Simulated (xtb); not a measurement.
**GFN-FF run of C2H5ClOSi (SMILES O/C(Cl)=C/[SiH3])**

We compute a structure relaxation of C2H5ClOSi. 

The calculation is run with xtb 6.7.1 later snapshot.

4 further runs of the same task are left out: 4 set aside as unsound or not needed.

## Step 1: The molecule

The species is C2H5ClOSi (10 atoms), meant as a singlet with charge 0. As SMILES, `O/C(Cl)=C/[SiH3]`. All atoms were displaced at random from a relaxed shape. The run starts from this shape.

Bond lengths: O1–C2 1.324 Å, C2–Cl3 1.794 Å, C2–C4 1.289 Å, C4–Si5 1.951 Å, O1–H6 1.031 Å, C4–H7 1.037 Å, Si5–H8 1.547 Å, Si5–H9 1.388 Å, Si5–H10 1.450 Å. Some angles: O1–C2–Cl3 110.5°, O1–C2–C4 121.6°, Cl3–C2–C4 127.6°, C2–C4–Si5 116.2°, C2–O1–H6 115.3°, C2–C4–H7 122.3°, Si5–C4–H7 121.4°, C4–Si5–H8 102.6°, C4–Si5–H9 114.5°, C4–Si5–H10 106.5°.

## Step 2: A structure relaxation at GFN-FF

coord reads:

```
$coord
     -3.255053249668      3.017987107334      0.728130373080  o
     -1.445716074384      1.291098682867      0.766983142202  c
     -0.384975006109      0.756438470426      3.941307291826  cl
     -0.511208711234      0.374751587775     -1.287489305969  c
      2.127944999896     -2.167950501954     -0.881784004273  si
     -3.746533220161      3.746986754430      2.466659510474  h
     -1.186521239130      0.870596825615     -3.058805191626  h
      2.754030162246     -2.885951943006     -3.645791920457  h
      1.404160996903     -4.272973123959      0.505350560247  h
      4.336127771044     -0.850338961559      0.063513695049  h
$end
```

Started as:

```console
$ xtb --opt extreme --chrg 0 -u 0 --gff -- coord > coord.out
```

Standard output:

```text
* xtb version 6.7.1
[...]
   *** GEOMETRY OPTIMIZATION CONVERGED AFTER 16 ITERATIONS ***
[...]
         ::                     SUMMARY                     ::
         :::::::::::::::::::::::::::::::::::::::::::::::::::::
         :: total energy              -1.292051011388 Eh    ::
         :: gradient norm              0.000040476438 Eh/a0 ::
         ::.................................................::
         :: bond energy               -1.307392642995 Eh    ::
         :: angle energy               0.017818491602 Eh    ::
         :: torsion energy             0.000082823002 Eh    ::
         :: repulsion energy           0.069013394894 Eh    ::
         :: electrostat energy        -0.066238504645 Eh    ::
         :: dispersion energy         -0.005080673519 Eh    ::
         :: HB energy                 -0.000001314610 Eh    ::
         :: XB energy                  0.000000000000 Eh    ::
         :: bonded atm energy         -0.000252585117 Eh    ::
         :: external energy            0.000000000000 Eh    ::
         :: add. restraining           0.000000000000 Eh    ::
         :: total charge              -0.000000000000 e     ::
[...]
molecular dipole:
                 x           y           z       tot (Debye)
 q only:        0.604      -0.597      -0.462       2.457
           -------------------------------------------------
          |                Geometry Summary                 |
[...]
          | TOTAL ENERGY               -1.292051011388 Eh   |
          | GRADIENT NORM               0.000040476438 Eh/α |
           -------------------------------------------------
########################################################################
[WARNING] Runtime exception occurred
-1- gfnff_setup: Could not read topology file.
########################################################################
[...]
```

Standard error:

```text
normal termination of xtb
```

Run time: 0.018 s. Hardware: 1 thread of Arm Neoverse V1, shared host.

The path in brief:

```csv
step,energy from the first frame kept (eV)
0,0.0000
1,-0.4262
2,-0.5613
3,-0.5808
4,-0.5931
5,-0.5945
6,-0.5951
7,-0.5954
8,-0.5956
9,-0.5958
10,-0.5958
11,-0.5959
12,-0.5959
13,-0.5959
14,-0.5959
15,-0.5959
```

After the run. Bond lengths: O1–C2 1.368 Å, C2–Cl3 1.732 Å, C2–C4 1.339 Å, C4–Si5 1.847 Å, O1–H6 0.980 Å, C4–H7 1.072 Å, Si5–H8 1.471 Å, Si5–H9 1.469 Å, Si5–H10 1.469 Å. Some angles: O1–C2–Cl3 118.1°, O1–C2–C4 122.9°, Cl3–C2–C4 119.0°, C2–C4–Si5 123.1°, C2–O1–H6 108.5°, C2–C4–H7 119.5°, Si5–C4–H7 117.4°, C4–Si5–H8 111.6°, C4–Si5–H9 109.9°, C4–Si5–H10 109.9°.

## Step 3: What came out

Level: GFN-FF.

```
                           quantity          value
     steric energy (arbitrary zero)    -1.29205 Eh
dipole moment (from atomic charges)         2.46 D
                  dispersion energy  -13.34 kJ/mol
```

**Reading.** At the final geometry: Bond lengths: O1–C2 1.368 Å, C2–Cl3 1.732 Å, C2–C4 1.339 Å, C4–Si5 1.847 Å, O1–H6 0.980 Å, C4–H7 1.072 Å, Si5–H8 1.471 Å, Si5–H9 1.469 Å, Si5–H10 1.469 Å. Some angles: O1–C2–Cl3 118.1°, O1–C2–C4 122.9°, Cl3–C2–C4 119.0°, C2–C4–Si5 123.1°, C2–O1–H6 108.5°, C2–C4–H7 119.5°, Si5–C4–H7 117.4°, C4–Si5–H8 111.6°, C4–Si5–H9 109.9°, C4–Si5–H10 109.9°. The optimisation took 16 steps and changed the energy by -0.596 eV.
